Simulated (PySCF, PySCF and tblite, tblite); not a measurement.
# C6H13S+: a path driven as pyramidal inversion, and NMR exchange

Aim: the barrier and rate of pyramidal inversion in C6H13S+ (`C[S+]1CCCCC1`), and what it does to NMR lines.

Computed with tblite 0.8.0 (tight binding) and PySCF 2.14.0 (DFT, with response routines of our own); each step states its level. Atoms count from 0 throughout.

## (1) The starting structure

20 atoms, charge 1, multiplicity 1; geometry from: force field or distance geometry start.

Bonds of the start (Å): C0–H7 1.09, C0–H8 1.09, C0–H9 1.09, C0–S1 1.81, C2–C3 1.52, C2–H10 1.11, C2–H11 1.09, C3–C4 1.52, C3–H12 1.10, C3–H13 1.10, C4–C5 1.52, C4–H14 1.09, C4–H15 1.09, C5–C6 1.52, C5–H16 1.10, C5–H17 1.09, C6–H18 1.10, C6–H19 1.09, S1–C2 1.80, S1–C6 1.80.

## (2) GFN2-xTB relaxation, start minimum

The job: settings as JSON, then the geometry in Å.

```
{"job": {"xc": "GFN2-xTB", "basis": "xTB", "kind": "relax"}, "charge": 1, "multiplicity": 1}
C      2.121700    -0.403700     0.437000
S      1.258600    -0.060200    -1.118000
C     -0.072600    -1.266500    -1.002200
C     -0.996000    -1.144700     0.193900
C     -1.635600     0.220900     0.345600
C     -0.597700     1.317200     0.515600
C      0.357700     1.433300    -0.665100
H      1.463500    -0.400300     1.310800
H      2.605600    -1.379600     0.363000
H      2.879500     0.359700     0.588400
H     -0.675800    -1.146700    -1.922600
H      0.361800    -2.265100    -1.040600
H     -1.797300    -1.898400     0.115000
H     -0.455300    -1.406900     1.120500
H     -2.311500     0.230500     1.204900
H     -2.254100     0.437000    -0.531100
H     -0.040600     1.161000     1.454200
H     -1.112900     2.271300     0.638900
H      1.094700     2.219300    -0.463900
H     -0.199100     1.732600    -1.547200
```

Run with:

```bash
$ OMP_NUM_THREADS=1 python ens_run.py task.json out
```

One launch serves the whole session.

The program printed:

```text
step      E/eV     max force
  0    -606.81556    1.258
  1    -606.86280    0.521
  2    -606.87749    0.313
  3    -606.88524    0.254
  4    -606.88813    0.155
  5    -606.88962    0.069
  6    -606.89027    0.063
  7    -606.89086    0.078
  8    -606.89147    0.079
  9    -606.89199    0.056
 10    -606.89240    0.045
 11    -606.89284    0.054
 12    -606.89340    0.073
 13    -606.89398    0.058
 14    -606.89441    0.041
 15    -606.89469    0.038
 16    -606.89494    0.051
 17    -606.89519    0.050
 18    -606.89538    0.030
 19    -606.89550    0.022
 20    -606.89558    0.021
 21    -606.89566    0.027
 22    -606.89574    0.020
 23    -606.89580    0.018
 24    -606.89585    0.019
 25    -606.89589    0.020
 26    -606.89594    0.016
 27    -606.89596    0.009
 28    -606.89598    0.009
 29    -606.89600    0.013
 30    -606.89602    0.016
 31    -606.89604    0.014
 32    -606.89606    0.010
 33    -606.89607    0.010
 34    -606.89609    0.012
 35    -606.89611    0.018
 36    -606.89615    0.019
 37    -606.89618    0.013
 38    -606.89620    0.010
 39    -606.89621    0.012
 40    -606.89623    0.016
 41    -606.89625    0.018
 42    -606.89628    0.016
 43    -606.89630    0.013
 44    -606.89633    0.011
 45    -606.89634    0.010
 46    -606.89636    0.010
 47    -606.89637    0.010
 48    -606.89638    0.011
 49    -606.89639    0.010
 50    -606.89640    0.006
 51    -606.89640    0.004
 52    -606.89641    0.004
 53    -606.89641    0.004
 54    -606.89641    0.002
```

Relaxing gained 0.081 eV and moved the atoms by 0.04 Å on average (rms).

## (3) Relaxed scan, inversion

The job: settings as JSON, then the geometry in Å.

```
{"job": {"xc": "GFN2-xTB", "basis": "xTB", "coordinate": [["t", [6, 0, 2, 1], 0.3333333333333333], ["t", [0, 2, 6, 1], 0.3333333333333333], ["t", [2, 6, 0, 1], 0.3333333333333333]], "kind": "drive"}, "charge": 1, "multiplicity": 1}
C      2.170226    -0.410893     0.448554
S      1.246080    -0.066390    -1.068283
C     -0.114184    -1.286230    -0.991632
C     -1.016927    -1.153116     0.220825
C     -1.655329     0.229831     0.319818
C     -0.612629     1.323196     0.537169
C      0.333818     1.459891    -0.641087
H      1.526048    -0.416997     1.320186
H      2.650973    -1.377760     0.328929
H      2.933939     0.355062     0.550110
H     -0.675395    -1.127536    -1.913196
H      0.359744    -2.266162    -1.039414
H     -1.800794    -1.905873     0.120060
H     -0.473305    -1.383839     1.138418
H     -2.355158     0.237377     1.154550
H     -2.224607     0.438578    -0.587671
H     -0.061074     1.139527     1.460656
H     -1.116700     2.283985     0.655729
H      1.091967     2.222720    -0.466555
H     -0.211840     1.715306    -1.550201
```

The program printed:

```text
point  coordinate     E/eV
  0     38.500     -606.76526
  1     29.200     -606.34838
  2     17.900     -605.75880
  3     -0.500     -605.15778
  4    -17.500     -605.72826
  5    -28.600     -606.27143
  6    -38.000     -606.66223
  7    -45.500     -606.83493
```

The highest point is number 3, 37.1 kcal/mol above the first.

## (4) Nudged elastic band, leg 1

The job, as its differences from that of step 3:

```diff
@@ -1,2 +1,2 @@
-{"job": {"xc": "GFN2-xTB", "basis": "xTB", "coordinate": [["t", [6, 0, 2, 1], 0.3333333333333333], ["t", [0, 2, 6, 1], 0.3333333333333333], ["t", [2, 6, 0, 1], 0.3333333333333333]], "kind": "drive"}, "charge": 1, "multiplicity": 1}
+{"job": {"xc": "GFN2-xTB", "basis": "xTB", "kind": "neb"}, "charge": 1, "multiplicity": 1}
 C      2.170226    -0.410893     0.448554
```

The program printed:

```text
image   E - E0 / eV
  0       0.0000
  1       0.5117
  2       4.5457
  3       0.1821
  4       0.1022
  5       0.0381
  6       0.0055
```

The run did not converge, so its numbers are no properties of the molecule.

## (5) Saddle search, leg 1

The job: settings as JSON, then the geometry in Å.

```
{"job": {"xc": "GFN2-xTB", "basis": "xTB", "kind": "saddle"}, "charge": 1, "multiplicity": 1}
C      2.904051    -0.481561     0.054543
S      1.112539    -0.153372    -0.215095
C     -0.169398    -1.443720    -0.571818
C     -1.403849    -1.103928     0.238137
C     -1.922049     0.315553    -0.011163
C     -0.995726     1.394841     0.557389
C      0.313243     1.519319    -0.195693
H      3.073777    -0.640219     1.114295
H      3.148226    -1.362301    -0.530320
H      3.438428     0.387562    -0.314945
H     -0.347088    -1.408702    -1.645780
H      0.275411    -2.394282    -0.286882
H     -2.171670    -1.828474    -0.044695
H     -1.198167    -1.235522     1.301487
H     -2.893971     0.412458     0.471733
H     -2.070517     0.475767    -1.080103
H     -0.800715     1.189887     1.611300
H     -1.487434     2.368901     0.493114
H      1.021509     2.184853     0.292629
H      0.173400     1.802941    -1.238133
```

The program printed:

```text
step      E/eV     max force
  0    -605.15778   0.2244
  1    -605.15725   0.0022
  2    -605.02413   1.5810
  3    -605.15143   0.4185
  4    -605.15765   0.0826
  5    -605.15788   0.0075
  6    -605.15789   0.0073
  7    -605.15787   0.0476
  8    -605.15798   0.0251
  9    -605.15793   0.0064
 10    -605.15800   0.0130
 11    -605.15806   0.0175
 12    -605.15812   0.0184
 13    -605.15819   0.0108
 14    -605.15824   0.0279
 15    -605.15822   0.0046
 16    -605.15826   0.0085
 17    -605.15830   0.0108
 18    -605.15834   0.0063
 19    -605.15839   0.0172
 20    -605.15842   0.0205
 21    -605.15847   0.0141
 22    -605.15850   0.0161
 23    -605.15854   0.0128
 24    -605.15855   0.0097
 25    -605.15857   0.0121
 26    -605.15858   0.0064
 27    -605.15859   0.0088
 28    -605.15860   0.0055
 29    -605.15860   0.0042
 30    -605.15861   0.0042
 31    -605.15861   0.0028
lowest wavenumbers (cm-1): -547.9 31.7 96.8 135.8 218.6 259.3
```

Point group C1; 1 imaginary mode, 548i cm⁻¹, carried by S1, C0. Steps downhill from it reached both ends.

## (6) Shieldings, start: PBE0/pcSseg-1

The job: settings as JSON, then the geometry in Å.

```
{"job": {"kind": "nmr", "xc": "PBE0", "basis": "pcSseg-1", "pop": false}, "charge": 1, "multiplicity": 1}
C      2.170226    -0.410893     0.448554
S      1.246080    -0.066390    -1.068283
C     -0.114184    -1.286230    -0.991632
C     -1.016927    -1.153116     0.220825
C     -1.655329     0.229831     0.319818
C     -0.612629     1.323196     0.537169
C      0.333818     1.459891    -0.641087
H      1.526048    -0.416997     1.320186
H      2.650973    -1.377760     0.328929
H      2.933939     0.355062     0.550110
H     -0.675395    -1.127536    -1.913196
H      0.359744    -2.266162    -1.039414
H     -1.800794    -1.905873     0.120060
H     -0.473305    -1.383839     1.138418
H     -2.355158     0.237377     1.154550
H     -2.224607     0.438578    -0.587671
H     -0.061074     1.139527     1.460656
H     -1.116700     2.283985     0.655729
H      1.091967     2.222720    -0.466555
H     -0.211840     1.715306    -1.550201
```

The program printed:

```text
coarse grid: 16200 points
cycle   1  E = -633.8419503246  dE =  1.005e+00  |g| = 4.061e-01  |ddm| = 3.847e+00
cycle   2  E = -633.8324375960  dE =  9.513e-03  |g| = 4.525e-01  |ddm| = 8.894e-01
cycle   3  E = -633.8844648073  dE = -5.203e-02  |g| = 4.243e-02  |ddm| = 4.951e-01
cycle   4  E = -633.8848291387  dE = -3.643e-04  |g| = 1.757e-02  |ddm| = 5.904e-02
cycle   5  E = -633.8848976490  dE = -6.851e-05  |g| = 5.037e-03  |ddm| = 2.114e-02
cycle   6  E = -633.8849038250  dE = -6.176e-06  |g| = 8.247e-04  |ddm| = 4.720e-03
final grid: 148832 points
cycle   7  E = -633.9318004300  dE = -6.015e-05  |g| = 1.086e-02  |ddm| = 4.069e-02
cycle   8  E = -633.9317846702  dE =  1.576e-05  |g| = 1.353e-02  |ddm| = 1.898e-02
cycle   9  E = -633.9318298716  dE = -4.520e-05  |g| = 7.371e-04  |ddm| = 1.122e-02
cycle  10  E = -633.9318300029  dE = -1.314e-07  |g| = 1.940e-04  |ddm| = 1.032e-03
cycle  11  E = -633.9318300106  dE = -7.683e-09  |g| = 8.583e-05  |ddm| = 2.287e-04
cycle  12  E = -633.9318300125  dE = -1.905e-09  |g| = 1.293e-05  |ddm| = 9.045e-05
cycle  13  E = -633.9318300126  dE = -3.979e-11  |g| = 2.964e-06  |ddm| = 1.751e-05
converged SCF energy = -633.9318300126

GIAO shielding tensors (ppm)
atom      isotropic    diamagn.    paramagn.     s11        s22        s33       span
  0 C      166.191     253.717     -87.526    142.626    166.186    189.761     47.135
  1 S      465.138    1056.801    -591.663    364.919    482.716    547.780    182.860
  2 C      144.458     254.151    -109.693    131.247    141.782    160.344     29.097
  3 C      166.926     249.487     -82.561    156.569    168.956    175.253     18.684
  4 C      161.970     248.506     -86.536    156.255    157.101    172.556     16.301
  5 C      166.932     249.492     -82.559    156.573    168.970    175.253     18.680
  6 C      144.454     254.154    -109.700    131.249    141.782    160.331     29.082
  7 H       28.243      31.264      -3.021     22.843     28.751     33.135     10.292
  8 H       29.093      28.498       0.595     24.056     25.561     37.662     13.606
  9 H       29.093      28.496       0.597     24.055     25.560     37.663     13.608
 10 H       28.426      30.582      -2.156     23.645     26.475     35.158     11.513
 11 H       28.557      30.160      -1.603     23.228     26.559     35.883     12.655
 12 H       29.309      28.906       0.403     23.780     26.624     37.523     13.743
 13 H       29.792      31.374      -1.582     25.997     28.697     34.682      8.685
 14 H       29.433      29.169       0.264     24.250     26.874     37.175     12.924
 15 H       30.228      30.652      -0.425     26.406     27.871     36.407     10.001
 16 H       29.792      31.374      -1.583     25.997     28.699     34.679      8.683
 17 H       29.309      28.905       0.403     23.779     26.623     37.523     13.744
 18 H       28.556      30.159      -1.603     23.227     26.558     35.883     12.656
 19 H       28.426      30.581      -2.155     23.647     26.474     35.157     11.510
```

Run time: 27 s. Hardware: 1 thread of Intel Xeon Platinum 8488C, shared host; peak memory 0.88 GiB.

In short: HOMO -13.35 eV, LUMO -4.37 eV.

## (7) Shieldings, saddle of leg 1: PBE0/pcSseg-1

The job: settings as JSON, then the geometry in Å.

```
{"job": {"kind": "nmr", "xc": "PBE0", "basis": "pcSseg-1", "pop": false}, "charge": 1, "multiplicity": 1}
C      2.899432    -0.489441     0.056950
S      1.113569    -0.157881    -0.247680
C     -0.176938    -1.454440    -0.540234
C     -1.394733    -1.093471     0.285929
C     -1.918651     0.315764    -0.003653
C     -0.984788     1.410430     0.519940
C      0.307426     1.513160    -0.263329
H      2.965683    -1.258004     0.820546
H      3.365109    -0.796924    -0.874297
H      3.311821     0.448795     0.414341
H     -0.379876    -1.444831    -1.610385
H      0.272870    -2.399598    -0.245387
H     -2.167793    -1.826920     0.045211
H     -1.167058    -1.188285     1.348972
H     -2.886017     0.428568     0.484640
H     -2.074133     0.441491    -1.076619
H     -0.769777     1.234940     1.575321
H     -1.479130     2.381442     0.438763
H      1.023085     2.198855     0.183801
H      0.143786     1.759088    -1.311718
```

The program printed:

```text
coarse grid: 16200 points
cycle   1  E = -633.8110639003  dE =  9.371e-01  |g| = 3.316e-01  |ddm| = 3.836e+00
cycle   2  E = -633.8084227020  dE =  2.641e-03  |g| = 3.486e-01  |ddm| = 7.416e-01
cycle   3  E = -633.8401918880  dE = -3.177e-02  |g| = 3.696e-02  |ddm| = 3.989e-01
cycle   4  E = -633.8404493610  dE = -2.575e-04  |g| = 1.650e-02  |ddm| = 4.513e-02
cycle   5  E = -633.8405105355  dE = -6.117e-05  |g| = 5.035e-03  |ddm| = 1.887e-02
cycle   6  E = -633.8405170710  dE = -6.536e-06  |g| = 5.653e-04  |ddm| = 4.631e-03
final grid: 148832 points
cycle   7  E = -633.8870603319  dE = -4.174e-05  |g| = 1.027e-02  |ddm| = 2.969e-02
cycle   8  E = -633.8870517818  dE =  8.550e-06  |g| = 1.193e-02  |ddm| = 1.719e-02
cycle   9  E = -633.8870867743  dE = -3.499e-05  |g| = 7.649e-04  |ddm| = 9.826e-03
cycle  10  E = -633.8870869155  dE = -1.412e-07  |g| = 2.199e-04  |ddm| = 9.778e-04
cycle  11  E = -633.8870869276  dE = -1.207e-08  |g| = 6.016e-05  |ddm| = 2.105e-04
cycle  12  E = -633.8870869285  dE = -8.870e-10  |g| = 1.556e-05  |ddm| = 7.624e-05
converged SCF energy = -633.8870869285

GIAO shielding tensors (ppm)
atom      isotropic    diamagn.    paramagn.     s11        s22        s33       span
  0 C      147.072     249.408    -102.335    117.027    133.470    190.720     73.692
  1 S      559.078    1062.750    -503.673    304.008    578.560    794.664    490.656
  2 C      129.436     252.293    -122.857     92.434    131.753    164.121     71.686
  3 C      153.886     249.117     -95.231    147.035    154.807    159.817     12.782
  4 C      161.502     249.616     -88.114    154.842    157.317    172.347     17.505
  5 C      153.261     249.243     -95.981    146.065    154.387    159.332     13.266
  6 C      126.863     252.326    -125.463     88.032    129.061    163.496     75.464
  7 H       27.770      28.483      -0.713     22.147     25.778     35.385     13.238
  8 H       27.548      27.278       0.270     21.586     25.476     35.582     13.996
  9 H       28.297      28.271       0.027     23.609     25.485     35.797     12.188
 10 H       27.103      30.603      -3.500     22.048     26.276     32.986     10.938
 11 H       27.986      30.536      -2.550     22.891     26.404     34.663     11.771
 12 H       29.190      28.602       0.588     23.845     26.642     37.082     13.237
 13 H       29.402      30.891      -1.489     26.113     27.898     34.195      8.083
 14 H       29.386      28.884       0.502     24.182     26.963     37.013     12.831
 15 H       30.280      30.918      -0.637     27.191     27.863     35.786      8.595
 16 H       29.370      30.905      -1.535     26.110     27.876     34.124      8.014
 17 H       29.180      28.594       0.586     23.848     26.619     37.072     13.224
 18 H       27.973      30.557      -2.584     22.997     26.404     34.519     11.522
 19 H       27.003      30.608      -3.605     21.915     26.202     32.892     10.978
```

Wall time 31 s (1 thread of Intel Xeon Platinum 8488C, shared host); peak memory 0.89 GiB.

Key values: HOMO -12.02 eV, LUMO -5.68 eV.

The fields below are evaluated on a grid from the run's orbitals.

Frontier orbitals at PBE0/pcSseg-1, with the share of their density that lies nearest to each atom:

| orbital | energy (eV) | lies on |
| --- | --- | --- |
| HOMO | -12.02 | S1 66 % |
| LUMO | -5.68 | S1 24 %; C0 21 %; C2, C6 about 14 % each |

ELF in a plane through or near 10 of the atoms.

Ten even steps from ' ' (0.00) to '@' (1.00):
```
                                                        
                                                        
                                                        
                    ..##%%**      ==**--                
                    ##@@@@@@..  ==@@@@@@==              
            ::      **@@@@@@--::##@@@@@@##              
          %%@@%%..  ..##@@%%****##@@@@@@--              
        ::@@@@@@**    ::====%%##**--**..                
        ..%%@@@@**--++**%%++==++**@@##==##%%**          
          ==++..==##==..==**  ::####--%%@@@@@@..        
        ..====::==%%==::==**  ::****--%%@@@@@@..        
          ==****====++**%%++==++##@@##++##@@**          
          ..----..  ..::====%%****--++..                
                    ..%%@@%%****##@@@@@@--              
                    **@@@@@@--..##@@@@@@##              
                    ##@@@@@@..  ==@@@@@@==              
                    ..##%%**      ==**--                
                                                        
                                                        
                                                        
```
The map spans 12.2 Å across and 9.9 Å up, centred on the molecule. Atoms in the plane (x, y in Å): C0 (-2.9, 0.0), C3 (1.2, -1.3), C4 (1.9, 0.0), C5 (1.2, 1.3), H9 (-3.2, 1.0), H11 (-0.7, -2.3), H12 (1.8, -2.1), H14 (2.9, 0.0), H17 (1.9, 2.1), H18 (-0.7, 2.3).

On the surface of density 0.002 e/bohr³ the electrostatic potential runs from 3.51 to 5.57 V.

## (8) Shieldings, end: PBE0/pcSseg-1

The job: settings as JSON, then the geometry in Å.

```
{"job": {"kind": "nmr", "xc": "PBE0", "basis": "pcSseg-1", "pop": false}, "charge": 1, "multiplicity": 1}
C      2.630433    -0.441613    -0.250785
S      1.116117    -0.350538     0.736092
C     -0.021564    -1.363144    -0.274777
C     -1.455755    -1.065130     0.135679
C     -1.847843     0.379163    -0.168423
C     -0.999549     1.379167     0.614260
C      0.473037     1.288099     0.243187
H      3.347420     0.263641     0.160594
H      3.033005    -1.447144    -0.163055
H      2.428872    -0.207816    -1.291681
H      0.148484    -1.126707    -1.324705
H      0.234651    -2.404787    -0.086322
H     -2.112196    -1.742665    -0.412236
H     -1.586436    -1.270565     1.199811
H     -2.895128     0.523328     0.093646
H     -1.749521     0.570686    -1.239017
H     -1.121886     1.213186     1.686259
H     -1.341064     2.392549     0.398282
H      1.062223     2.030115     0.780315
H      0.620544     1.407617    -0.829734
```

The program printed:

```text
coarse grid: 16200 points
cycle   1  E = -633.8420046628  dE =  1.001e+00  |g| = 4.050e-01  |ddm| = 3.854e+00
cycle   2  E = -633.8347084703  dE =  7.296e-03  |g| = 4.447e-01  |ddm| = 9.064e-01
cycle   3  E = -633.8847478641  dE = -5.004e-02  |g| = 3.963e-02  |ddm| = 4.869e-01
cycle   4  E = -633.8850403513  dE = -2.925e-04  |g| = 1.920e-02  |ddm| = 5.833e-02
cycle   5  E = -633.8851259578  dE = -8.561e-05  |g| = 5.509e-03  |ddm| = 2.205e-02
cycle   6  E = -633.8851334679  dE = -7.510e-06  |g| = 8.704e-04  |ddm| = 5.181e-03
final grid: 148832 points
cycle   7  E = -633.9313917931  dE = -5.326e-05  |g| = 1.060e-02  |ddm| = 3.695e-02
cycle   8  E = -633.9313794862  dE =  1.231e-05  |g| = 1.281e-02  |ddm| = 1.812e-02
cycle   9  E = -633.9314198128  dE = -4.033e-05  |g| = 7.886e-04  |ddm| = 1.042e-02
cycle  10  E = -633.9314199632  dE = -1.503e-07  |g| = 2.272e-04  |ddm| = 1.035e-03
cycle  11  E = -633.9314199752  dE = -1.203e-08  |g| = 7.454e-05  |ddm| = 2.300e-04
cycle  12  E = -633.9314199766  dE = -1.374e-09  |g| = 1.643e-05  |ddm| = 8.308e-05
cycle  13  E = -633.9314199766  dE = -6.276e-11  |g| = 3.711e-06  |ddm| = 2.040e-05
converged SCF energy = -633.9314199766

GIAO shielding tensors (ppm)
atom      isotropic    diamagn.    paramagn.     s11        s22        s33       span
  0 C      154.042     252.435     -98.393    131.847    140.574    189.705     57.858
  1 S      464.182    1058.003    -593.821    399.430    487.264    505.851    106.421
  2 C      135.239     255.519    -120.281    107.219    137.953    160.545     53.326
  3 C      160.409     249.123     -88.714    155.708    161.563    163.955      8.248
  4 C      159.698     248.609     -88.911    154.631    156.307    168.156     13.525
  5 C      160.405     249.143     -88.738    155.717    161.541    163.956      8.239
  6 C      135.319     255.513    -120.194    107.505    137.933    160.518     53.013
  7 H       28.652      27.875       0.777     23.755     25.314     36.889     13.134
  8 H       28.644      27.863       0.781     23.744     25.298     36.889     13.145
  9 H       29.285      30.104      -0.819     24.527     27.674     35.653     11.126
 10 H       29.080      32.717      -3.637     24.693     28.479     34.070      9.376
 11 H       27.960      30.731      -2.771     22.863     26.620     34.397     11.534
 12 H       29.100      28.686       0.415     23.459     26.671     37.171     13.712
 13 H       29.911      30.337      -0.426     25.861     27.876     35.996     10.135
 14 H       29.373      28.507       0.866     24.199     26.755     37.166     12.967
 15 H       30.295      30.665      -0.370     26.806     27.764     36.314      9.507
 16 H       29.911      30.341      -0.429     25.864     27.878     35.992     10.128
 17 H       29.099      28.685       0.414     23.456     26.670     37.170     13.713
 18 H       27.965      30.726      -2.761     22.866     26.617     34.412     11.546
 19 H       29.076      32.708      -3.632     24.690     28.468     34.070      9.380
```

It took 26 s on 1 thread of Intel Xeon Platinum 8488C, shared host; peak memory 0.88 GiB.

This run: HOMO -13.54 eV, LUMO -4.58 eV.

(Continued in part 2 of 2.)
